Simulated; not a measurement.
**K: structure types compared**

Aim: relax 2 candidate structures of K by the same steps and rank them by energy.

Method: DFT r2SCAN, scalar-relativistic, plane waves, PAW.

### Step 1. The starting structure

It takes space group I4_1/amd (No. 141, tetragonal). The conventional cell has a = 8.321 Å, b = 8.321 Å, c = 4.539 Å, α = 90.00°, β = 90.00°, γ = 90.00°. Around K (site symmetry -4m2) lie 4 K at 4.31 Å.

As a file:

```
CELL_PARAMETERS angstrom
-4.16025 4.16025 2.26949
4.16025 -4.16025 2.26949
4.16025 4.16025 -2.26949
ATOMIC_POSITIONS crystal
K 0.00000 0.00000 0.00000
K 0.75000 0.25000 0.50000
```

This is candidate A: beta-tin type (I4_1/amd, No. 141).

### Step 2. A first look at the start (candidate A)

Input file input.yaml:

```yaml
crystal:
  lattice:
    - [-4.1602502117, 4.1602502117, 2.2694932864]
    - [4.1602502117, -4.1602502117, 2.2694932864]
    - [4.1602502117, 4.1602502117, -2.2694932864]
  atoms:
    - { symbol: K, position: [0.0, 0.0, 0.0] }
    - { symbol: K, position: [0.75, 0.25, 0.5] }
basis:
  ecutwfc: 500
kpoints:
  mp_grid: { grid: [4, 4, 4] }
hamiltonian:
  xc: r2scan
scf:
  occupations: { method: gaussian, width: 0.1 }
  lower_state_search: "off"
output:
  forces: true
  stress: true
  eigenvalues: true
```

Standard output, shortened:

```text
[...]
SCF converged after 7 iterations
Free energy (F): -3084.802600 eV
[...]
E sigma→0 (E₀):  -3084.794043 eV
Entropy (-TS):   -0.017116 eV (-8.558 meV/atom)
Fermi energy:    1.730824 eV
[...]
--- Forces (eV/Å), atoms counted from 1 ---
  atom   1  K      0.00000000     0.00000000     0.00000000
  atom   2  K      0.00000000     0.00000000     0.00000000
[...]
--- Stress (GPa, compression-positive) ---
       -0.122614       0.000000      -0.000000
        0.000000      -0.122614      -0.000000
        0.000000      -0.000000       0.234333
  P = ⅓ Tr σ = -0.0036 GPa (-0.036 kbar)
--- Band table (eV; the first three rows and the last of 13) ---
  k-point 0: bands = ["-32.1813", "-32.1730", "-14.9189", "-14.9189", "-14.8503", "-14.8503", "-14.8480", "-14.8472", "-0.6318", "2.8952", "4.0759", "4.2007", "4.2007"]
[...]
```

It took 4.8 s on 1 thread of an x86-64 CPU, shared host; peak memory 0.83 GiB.

From the probe: pressure 0.0 GPa, largest force 0.00 eV/Å, gap on this mesh none (metal). By this gap the next run takes a mesh of 14×14×14.

### Step 3. Relaxing cell and atoms (candidate A)

Changes to input.yaml since step 2:

```diff
@@ -11,3 +11,3 @@
 kpoints:
-  mp_grid: { grid: [4, 4, 4] }
+  mp_grid: { grid: [14, 14, 14] }
 hamiltonian:
@@ -16,3 +16,2 @@
   occupations: { method: gaussian, width: 0.1 }
-  lower_state_search: "off"
 output:
@@ -21 +20,6 @@
   eigenvalues: true
+relax:
+  adjacent_minimum: "off"
+  f_tol: 0.01
+  max_steps: 80
+  cell: { stress_tol: 0.05 }
```

Standard output, shortened:

```text
Warning: RAYON_NUM_THREADS=1 ignored (pool sized by the plan → 1); use --threads N
[...]
Pseudopotentials: kind: paw
Pseudopotential: K, paw, valence charge 9, recommended cutoff 500 eV (meta_gga), K.paw
Functional definition: r2SCAN
[...]
Crystal: 2 atoms, lattice volume = 157.119 Å³
Basis set: ecut = 500 eV, 4029 PW (Γ), exchange–correlation on 192×192×192 points (64 copies of the dense FFT grid, shifted against one another)
[...]
--- Relaxed structure (1 steps of the walk, 1 accepted, 1 SCFs on fresh bases) ---
  F+E_penalty+E_count = -3084.82982408 eV   max|allowed force component| = 1.084e-19 eV/Å   (the final SCF, on the basis selected at the relaxed cell)
  cell:  # Å, volume = 157.1187 Å³
    - [-4.1602502117, 4.1602502117, 2.2694932864]
    - [4.1602502117, -4.1602502117, 2.2694932864]
    - [4.1602502117, 4.1602502117, -2.2694932864]
  atoms:
    - { symbol: K, position: [0.0, 0.0, 0.0] }
    - { symbol: K, position: [0.7500000000000001, 0.24999999999999994, 0.5000000000000001] }
```

Wall time 61 s (1 thread of an x86-64 CPU, shared host); peak memory 1.3 GiB.

The steps of the relaxation:

| step | E - E(step 1) (eV/cell) | largest force component (eV/Å) | pressure (GPa) | volume (Å³) |
| --- | --- | --- | --- | --- |
| 1 | 0.0000 | 0.0000 | -0.02 | 157.12 |
| 2 | 0.0000 | 0.0000 | -0.02 | 157.12 |

Step 1 is the start. Step 2 repeats the geometry before it on a plane-wave basis chosen anew for that cell, so its energy need not be comparable with the rows above.

Lengths and angles in the start's conventional setting:

|  | before | after | change |
| --- | --- | --- | --- |
| a (Å) | 8.321 | 8.321 | 0.0 % |
| b (Å) | 8.321 | 8.321 | 0.0 % |
| c (Å) | 4.539 | 4.539 | 0.0 % |
| volume (Å³/atom) | 78.56 | 78.56 | 0.0 % |
| shortest distance (Å) | 4.312 | 4.312 | 0.0 % |
| space group (0.01 Å) | I4_1/amd | I4_1/amd | same |

Forces and stress were held to the start's 16 operations: a distortion of lower symmetry was not tested.

### Step 4. Candidate B: diamond type (Fd-3m, No. 227)

The structure is cubic, space group Fd-3m (No. 227). The conventional cell has a = 8.877 Å, b = 8.877 Å, c = 8.877 Å, α = 90.00°, β = 90.00°, γ = 90.00°. K (site symmetry -43m) has 4 K at 3.84 Å as nearest neighbours.

```xyz
2
Lattice="0.0000 4.4383 4.4383 4.4383 0.0000 4.4383 4.4383 4.4383 0.0000" Properties=species:S:1:pos:R:3 pbc="T T T"
K     4.4383    4.4383    4.4383
K     6.6575    6.6575    6.6575
```

### Step 5. Quick check of gap, pressure and forces (candidate B)

Input file input.yaml:

```yaml
crystal:
  lattice:
    - [0.0, 4.4383479313, 4.4383479313]
    - [4.4383479313, 0.0, 4.4383479313]
    - [4.4383479313, 4.4383479313, 0.0]
  atoms:
    - { symbol: K, position: [0.5, 0.5, 0.5] }
    - { symbol: K, position: [0.75, 0.75, 0.75] }
basis:
  ecutwfc: 500
kpoints:
  mp_grid: { grid: [4, 4, 4] }
hamiltonian:
  xc: r2scan
scf:
  occupations: { method: gaussian, width: 0.1 }
  lower_state_search: "off"
output:
  forces: true
  stress: true
  eigenvalues: true
```

Standard output, shortened:

```text
Warning: RAYON_NUM_THREADS=1 ignored (pool sized by the plan → 1); use --threads N
[...]
[... 3 set-up lines as earlier in the session ...]
[...]
Crystal: 2 atoms, lattice volume = 174.861 Å³
Basis set: ecut = 500 eV, 4477 PW (Γ), exchange–correlation on 192×192×192 points (64 copies of the dense FFT grid, shifted against one another)
[...]
  atom   1  K     -0.00000000     0.00000000     0.00000000
  atom   2  K     -0.00000000     0.00000000    -0.00000000
[...]
--- Stress (GPa, compression-positive) ---
        0.237234       0.000000       0.000000
        0.000000       0.237234       0.000000
        0.000000       0.000000       0.237234
  P = ⅓ Tr σ = 0.2372 GPa (2.372 kbar)
--- Band table (eV; the first three rows and the last of 8) ---
  k-point 0: bands = ["-33.0188", "-32.9858", "-15.7649", "-15.7649", "-15.7649", "-15.6517", "-15.6517", "-15.6517", "-0.8729", "4.0512", "4.0512", "4.0512", "4.2778"]
[...]
```

It took 3.1 s on 1 thread of an x86-64 CPU, shared host; peak memory 0.82 GiB.

From the probe: pressure 0.2 GPa, largest force 0.00 eV/Å, gap on this mesh none (metal). By this gap the next run takes a mesh of 12×12×12.

(Part 1 of 3 ends here.)
